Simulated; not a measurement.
Predict the output of the script below (the DFT code, driven from Python).

`deck.py`:
```python
"""Run H6OP2Si2 from an input written out key by key."""

import dft as az

DECK = """
crystal:
  periodic: [false, false, false]
  atoms:
    - { symbol: O, position_ang: [-1.6511, -0.8886, 1.2867] }
    - { symbol: Si, position_ang: [-1.2086, 0.1821, 0.1201] }
    - { symbol: P, position_ang: [0.4508, 1.4391, 0.7803] }
    - { symbol: Si, position_ang: [1.5904, -0.3654, 0.2182] }
    - { symbol: P, position_ang: [0.0834, -0.8157, -1.3379] }
    - { symbol: H, position_ang: [-2.3989, -1.4694, 1.0752] }
    - { symbol: H, position_ang: [-2.3641, 0.8833, -0.471] }
    - { symbol: H, position_ang: [0.6341, 2.1454, -0.4285] }
    - { symbol: H, position_ang: [1.6234, -1.3915, 1.2848] }
    - { symbol: H, position_ang: [2.9039, -0.0301, -0.3766] }
    - { symbol: H, position_ang: [0.3366, 0.3107, -2.1513] }
basis:
  gaussian: { orbitals: cc-pVDZ }
correlation:
  method: mp2
  electrons: valence
"""

session = az.Session.from_yaml(DECK)
summary = session.plan(threads=1).execute().report

print("reference energy %16.6f eV" % summary["reference_energy_ev"])
print("total energy     %16.6f eV" % summary["free_energy_ev"])
print("occupied orbitals outside the frozen core (up, down):", summary["n_occupied"], " frozen:", summary["n_frozen"], " virtual:", summary["n_virtual"])
symbols = ["O", "Si", "P", "Si", "P", "H", "H", "H", "H", "H", "H"]
parts = summary["correlation"]
for name in ("random_phase", "coupled_cluster", "perturbative"):
    if name in parts:
        print(f"{name:16s} {parts[name]['energy']['hartree']:12.7f} Ha")
if "second_order" in parts:
    pair = parts["second_order"]
    print(f"MP2 same spin {pair['same_spin']['hartree']:.7f} Ha, opposite spin {pair['opposite_spin']['hartree']:.7f} Ha")
```

```console
$ python deck.py
reference energy    -36401.655492 eV
total energy        -36418.465344 eV
occupied orbitals outside the frozen core (up, down): [15, 15]  frozen: 21  virtual: [80, 80]
MP2 same spin -0.1459763 Ha, opposite spin -0.4717744 Ha
```

Caveats:
- These settings explore the input space; basis and method may be short of convergence.
- The geometry is a force-field or estimated start, not a minimum of this method, and the basis set is short of its limit.
- Hardware and time: 3.5 s on 1 thread of Arm Neoverse V1, on a shared host, peak memory 0.3 GiB.

(Lines on the test bed's own set-up are left out of the output.)
